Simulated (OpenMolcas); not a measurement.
# Ni⁴⁺ among point charges: CASSCF and CASPT2 levels and susceptibility, part 2 of 2

Aim: the splitting of the states of Ni⁴⁺ in the field of 6 point charges, its lowest levels with spin-orbit coupling and its magnetic susceptibility.

OpenMolcas 26.06; ANO-RCC-VTZP, DKH2, active space 6 electrons in 5 orbitals (3d), orbitals: per spin and parity. Surroundings: 6 point charges of -2 e arranged as a trigonal antiprism (D3d), 2 Å from the ion, with a polar angle of 58.6° against the regular 54.74°. The steps go on from the part before.

### 7 CASPT2: IPEA 0.25, imaginary shift 0.1 (closed shells correlated: 3s 3p)

a.inp reads:

```
>>> COPY JOB001 $Project.JobIph
&CASPT2
Multistate=5 1 2 3 4 5
NoMult
Frozen=2 3
IPEA=0.25
Imaginary=0.1
MaxIter=60
WThr=0.0 0.3 0.05
PrWF=0.5
NoMix
>>> COPY JOB002 $Project.JobIph
&CASPT2
Multistate=45 1 2 3 4 5 6 7 8 9 10 11 12 13 14 15 16 17 18 19 20 21 22
23 24 25 26 27 28 29 30 31 32 33 34 35 36 37 38 39 40 41 42 43 44 45
NoMult
Frozen=2 3
IPEA=0.25
Imaginary=0.1
MaxIter=60
WThr=0.0 0.3 0.05
PrWF=0.5
NoMix
>>> COPY JOB003 $Project.JobIph
&CASPT2
Multistate=50 1 2 3 4 5 6 7 8 9 10 11 12 13 14 15 16 17 18 19 20 21 22
23 24 25 26 27 28 29 30 31 32 33 34 35 36 37 38 39 40 41 42 43 44 45 46
47 48 49 50
NoMult
Frozen=2 3
IPEA=0.25
Imaginary=0.1
MaxIter=60
WThr=0.0 0.3 0.05
PrWF=0.5
NoMix
```

The run is started by

```console
> OMP_NUM_THREADS=1 MOLCAS_MEM=1689 MOLCAS_PROJECT=a pymolcas a.inp > a.log
```

The log of the run:

```text
Orbital specifications:
      -----------------------

      Symmetry species                           1   2
                                                ag  au
      Frozen orbitals                            2   3
      Inactive orbitals                          1   3
      Active orbitals                            5   0
      Secondary orbitals                        22  23
      Deleted orbitals                           0   0
      Number of basis functions                 30  29
Type of calculation                        SS-CASPT2
      Fock operator                              state-specific
      IPEA shift                                 0.25
      Real shift                                 0.00
      Imaginary shift                            0.10
      The input orbitals will be transformed to quasi-canonical
Reference energy:       -1527.7715476570
      E2 (Non-variational):      -0.4566983003
      Shift correction:          -0.0000453946
      E2 (Variational):          -0.4567436948
      Total energy:           -1528.2282913519
      Residual norm:              0.0000003883
      Reference weight:           0.96101
      Contributions to the CASPT2 correlation energy
      Active & Virtual Only:         -0.1241460938
      One Inactive Excited:          -0.2337555323
      Two Inactive Excited:          -0.0987966742
Reference energy:       -1527.7664676225
      E2 (Non-variational):      -0.4569849616
      Shift correction:          -0.0000456158
      E2 (Variational):          -0.4570305774
      Total energy:           -1528.2234981998
      Residual norm:              0.0000004350
      Reference weight:           0.96094
      Contributions to the CASPT2 correlation energy
      Active & Virtual Only:         -0.1241437412
      One Inactive Excited:          -0.2338980844
      Two Inactive Excited:          -0.0989431360
::    CASPT2 Root  1     Total energy:  -1528.22829135
::    CASPT2 Root  2     Total energy:  -1528.22349820
::    CASPT2 Root  3     Total energy:  -1528.22358433
::    CASPT2 Root  4     Total energy:  -1528.21375727
::    CASPT2 Root  5     Total energy:  -1528.21386228
Orbital specifications:
      -----------------------

      Symmetry species                           1   2
                                                ag  au
      Frozen orbitals                            2   3
      Inactive orbitals                          1   3
      Active orbitals                            5   0
      Secondary orbitals                        22  23
      Deleted orbitals                           0   0
      Number of basis functions                 30  29
Type of calculation                        SS-CASPT2
      Fock operator                              state-specific
      IPEA shift                                 0.25
      Real shift                                 0.00
      Imaginary shift                            0.10
      The input orbitals will be transformed to quasi-canonical
Reference energy:       -1527.6367088827
      E2 (Non-variational):      -0.4642804670
      Shift correction:          -0.0000449256
      E2 (Variational):          -0.4643253926
      Total energy:           -1528.1010342752
      Residual norm:              0.0000001383
      Reference weight:           0.96049
      Contributions to the CASPT2 correlation energy
      Active & Virtual Only:         -0.1259192140
      One Inactive Excited:          -0.2452294706
      Two Inactive Excited:          -0.0931317823
Reference energy:       -1527.6367088813
      E2 (Non-variational):      -0.4642710340
      Shift correction:          -0.0000448817
      E2 (Variational):          -0.4643159157
      Total energy:           -1528.1010247970
      Residual norm:              0.0000001388
      Reference weight:           0.96050
      Contributions to the CASPT2 correlation energy
      Active & Virtual Only:         -0.1259321962
      One Inactive Excited:          -0.2452103332
      Two Inactive Excited:          -0.0931285046
::    CASPT2 Root  1     Total energy:  -1528.10103428
::    CASPT2 Root  2     Total energy:  -1528.10102480
::    CASPT2 Root  3     Total energy:  -1528.10079905
::    CASPT2 Root  4     Total energy:  -1528.09854924
::    CASPT2 Root  5     Total energy:  -1528.09854770
::    CASPT2 Root  6     Total energy:  -1528.09799915
::    CASPT2 Root  7     Total energy:  -1528.09670030
::    CASPT2 Root  8     Total energy:  -1528.09678372
::    CASPT2 Root  9     Total energy:  -1528.09355711
::    CASPT2 Root 10     Total energy:  -1528.09368846
::    CASPT2 Root 11     Total energy:  -1528.09406387
::    CASPT2 Root 12     Total energy:  -1528.09600212
::    CASPT2 Root 13     Total energy:  -1528.09740291
::    CASPT2 Root 14     Total energy:  -1528.09748662
::    CASPT2 Root 15     Total energy:  -1528.08651185
::    CASPT2 Root 16     Total energy:  -1528.08649609
::    CASPT2 Root 17     Total energy:  -1528.08640366
::    CASPT2 Root 18     Total energy:  -1528.08577984
::    CASPT2 Root 19     Total energy:  -1528.08279420
::    CASPT2 Root 20     Total energy:  -1528.08289958
::    CASPT2 Root 21     Total energy:  -1528.08404554
::    CASPT2 Root 22     Total energy:  -1528.07369471
::    CASPT2 Root 23     Total energy:  -1528.07243304
::    CASPT2 Root 24     Total energy:  -1528.07242271
::    CASPT2 Root 25     Total energy:  -1528.06722385
::    CASPT2 Root 26     Total energy:  -1528.06712326
::    CASPT2 Root 27     Total energy:  -1528.06433184
::    CASPT2 Root 28     Total energy:  -1528.06428534
::    CASPT2 Root 29     Total energy:  -1528.06297416
::    CASPT2 Root 30     Total energy:  -1528.06335451
Orbital specifications:
      -----------------------

      Symmetry species                           1   2
                                                ag  au
      Frozen orbitals                            2   3
      Inactive orbitals                          1   3
      Active orbitals                            5   0
      Secondary orbitals                        22  23
      Deleted orbitals                           0   0
      Number of basis functions                 30  29
Type of calculation                        SS-CASPT2
      Fock operator                              state-specific
      IPEA shift                                 0.25
      Real shift                                 0.00
      Imaginary shift                            0.10
      The input orbitals will be transformed to quasi-canonical
Reference energy:       -1527.5760583804
      E2 (Non-variational):      -0.4631427459
      Shift correction:          -0.0000433209
      E2 (Variational):          -0.4631860669
      Total energy:           -1528.0392444472
      Residual norm:              0.0000000780
      Reference weight:           0.96112
      Contributions to the CASPT2 correlation energy
      Active & Virtual Only:         -0.1259562095
      One Inactive Excited:          -0.2452642518
      Two Inactive Excited:          -0.0919222846
Reference energy:       -1527.5747723904
      E2 (Non-variational):      -0.4662898316
      Shift correction:          -0.0000448432
      E2 (Variational):          -0.4663346749
      Total energy:           -1528.0411070653
      Residual norm:              0.0000001029
      Reference weight:           0.96046
      Contributions to the CASPT2 correlation energy
      Active & Virtual Only:         -0.1263734519
      One Inactive Excited:          -0.2495482540
      Two Inactive Excited:          -0.0903681258
::    CASPT2 Root  1     Total energy:  -1528.03924445
::    CASPT2 Root  2     Total energy:  -1528.04110707
::    CASPT2 Root  3     Total energy:  -1528.03569079
::    CASPT2 Root  4     Total energy:  -1528.03592818
::    CASPT2 Root  5     Total energy:  -1528.03631472
::    CASPT2 Root  6     Total energy:  -1528.03537274
::    CASPT2 Root  7     Total energy:  -1528.03512855
::    CASPT2 Root  8     Total energy:  -1528.03221571
::    CASPT2 Root  9     Total energy:  -1528.03219465
::    CASPT2 Root 10     Total energy:  -1528.02970008
::    CASPT2 Root 11     Total energy:  -1528.03001750
::    CASPT2 Root 12     Total energy:  -1528.03010105
::    CASPT2 Root 13     Total energy:  -1528.02916844
::    CASPT2 Root 14     Total energy:  -1528.02958691
::    CASPT2 Root 15     Total energy:  -1528.02783503
::    CASPT2 Root 16     Total energy:  -1528.02762978
::    CASPT2 Root 17     Total energy:  -1528.02679401
::    CASPT2 Root 18     Total energy:  -1528.02584614
::    CASPT2 Root 19     Total energy:  -1528.02606608
::    CASPT2 Root 20     Total energy:  -1528.01941425
::    CASPT2 Root 21     Total energy:  -1528.01987920
::    CASPT2 Root 22     Total energy:  -1528.01973240
::    CASPT2 Root 23     Total energy:  -1528.00402376
::    CASPT2 Root 24     Total energy:  -1528.00279174
::    CASPT2 Root 25     Total energy:  -1528.00287674
::    CASPT2 Root 26     Total energy:  -1527.99414347
::    CASPT2 Root 27     Total energy:  -1527.99231946
::    CASPT2 Root 28     Total energy:  -1527.99240119
::    CASPT2 Root 29     Total energy:  -1527.96161424
::    CASPT2 Root 30     Total energy:  -1527.96126273
```

This run: 19 s of run time, 1 thread of Arm Neoverse N1, shared host.

SS-CASPT2: lowest energy less the reference's lowest, -0.4567 hartree; reference weights 0.950 to 0.961.

Spin-free states, with their symmetry labels:

| state | degeneracy | E (cm-1) | free-ion L (%) |
| --- | --- | --- | --- |
| 5A1 | 1 | 0 | D (100) |
| 5E | 2 | 1043 | D (100) |
| 5E | 2 | 3178 | D (100) |
| 3E | 2 | 27931 | H (95) |
| 3A2 | 1 | 27981 | H (90) |
| 3E | 2 | 28475 | H (97) |
| 3A1 | 1 | 28596 | H (97) |
| 3E | 2 | 28718 | P (75) |
| 3E | 2 | 28872 | H (91) |
| 3A2 | 1 | 29034 | P (61) |
| 3A2 | 1 | 29460 | H (92) |
| 3E | 2 | 29556 | H (95) |
| 3E | 2 | 31119 | F (93) |
| 3A1 | 1 | 31141 | F (87) |
| 3A2 | 1 | 31278 | F (64) |
| 3A2 | 1 | 31658 | F (94) |
| 3E | 2 | 31921 | F (71) |
| 3A1 | 1 | 33930 | G (88) |
| 3E | 2 | 34208 | G (96) |
| 3E | 2 | 35361 | G (97) |
| 3E | 2 | 35990 | G (93) |
| 3A1 | 1 | 36199 | G (98) |
| 3A2 | 1 | 36283 | G (89) |
| 1A2 | 1 | 41082 | I (93) |

With spin-orbit coupling:

| E (cm-1) | Degeneracy | Label | 2S+1 | g |
| --- | --- | --- | --- | --- |
| 0 | 1 | A1 | 5 |  |
| 50 | 2 | E | 5 | 0.00 0.00 3.81 |
| 220 | 2 | E | 5 | 0.00 0.00 7.59 |
| 1110 | 1 | A2 | 5 |  |
| 1120 | 1 | A1 | 5 |  |
| 1420 | 2 | E | 5 | 0.00 0.00 0.06 |
| 1470 | 2 | E | 5 | 0.00 0.00 0.45 |
| 1520 | 1 | A2 | 5 |  |
| 1700 | 2 | E | 5 | 0.00 0.00 4.21 |
| 1820 | 1 | A1 | 5 |  |
| 3230 | 2 | E | 5 | 0.00 0.00 8.75 |
| 3430 | 1 | A2 | 5 |  |
| 3490 | 1 | A1 | 5 |  |
| 3740 | 2 | E | 5 | 0.00 0.00 2.98 |
| 4020 | 2 | E | 5 | 0.00 0.00 0.60 |
| 4300 | 1 | A2 | 5 |  |
| 4300 | 1 | A1 | 5 |  |
| 27920 | 2 | E | 3 | 0.00 0.00 1.80 |
| 27940 | 2 | E | 3 | 0.00 0.00 1.43 |
| 27950 | 1 | A1 | 3 |  |
| 28260 | 2 | E | 3 | 0.00 0.00 7.68 |
| 28300 | 2 | E | 3 | 0.00 0.00 4.48 |
| 28320 | 1 | A1 | 3 |  |
| 28360 | 1 | A2 | 3 |  |

Powder χT (cm³ K/mol): 0.28 at 2 K, 0.69 at 5 K, 1.37 at 10 K, 2.58 at 20 K, 3.96 at 50 K, 4.42 at 100 K, 4.56 at 150 K, 4.62 at 200 K, 4.66 at 250 K, 4.69 at 300 K.

### 8 The methods side by side

A. CASSCF
B. SS-CASPT2, IPEA 0.25, imaginary shift 0.1 (closed shells correlated: 3s 3p)

| method | ground state | first state of that spin (cm-1) | first gap with spin-orbit (cm-1) | χT at 300 K |
| --- | --- | --- | --- | --- |
| A | 5A1 | 5E 1115 | 49.2 | 4.65 |
| B | 5A1 | 5E 1043 | 50.3 | 4.69 |

### 9 Results

This closing draws on all 2 parts.

```
                                            quantity                                                                        value
                                              method  SS-CASPT2, IPEA 0.25, imaginary shift 0.1 (closed shells correlated: 3s 3p)
                              spin-free ground state                                              5A1, 1-fold in its orbital part
first state of the same spin within the active space                                                              5E at 1040 cm⁻¹
                                        lowest level                                                                    1-fold A1
                                          next level                                                                    50.3 cm⁻¹
                                         χT at 300 K                                                               4.69 cm³ K/mol
                           effective moment at 300 K                                                                      6.13 μB
```

Cost by method:

| method | time of its own steps | time with the reference |
| --- | --- | --- |
| A. CASSCF | 36 s | 36 s |
| B. SS-CASPT2, IPEA 0.25, imaginary shift 0.1, +3s 3p | 19 s | 55 s |

Times are of one thread on a shared host.

The spin-free ground state (5A1) comes to 100 % from free-ion D terms and keeps the highest spin of the shell. χT at 300 K is 4.69, against 3.01 cm³ K/mol for the spin alone, so orbital moment adds to it. An active space of the d shell alone favours high spin; real ions in strong fields can be low spin. CASPT2 does not keep the components of a term degenerate, and the means are used. The field of point charges can differ much from that of real complexes. With metal d orbitals alone active, the gaps between spin states are rough; where two lie within a few thousand cm-1, their order is open. Point charges carry no covalency, so the field is a model and not that of real ligands.
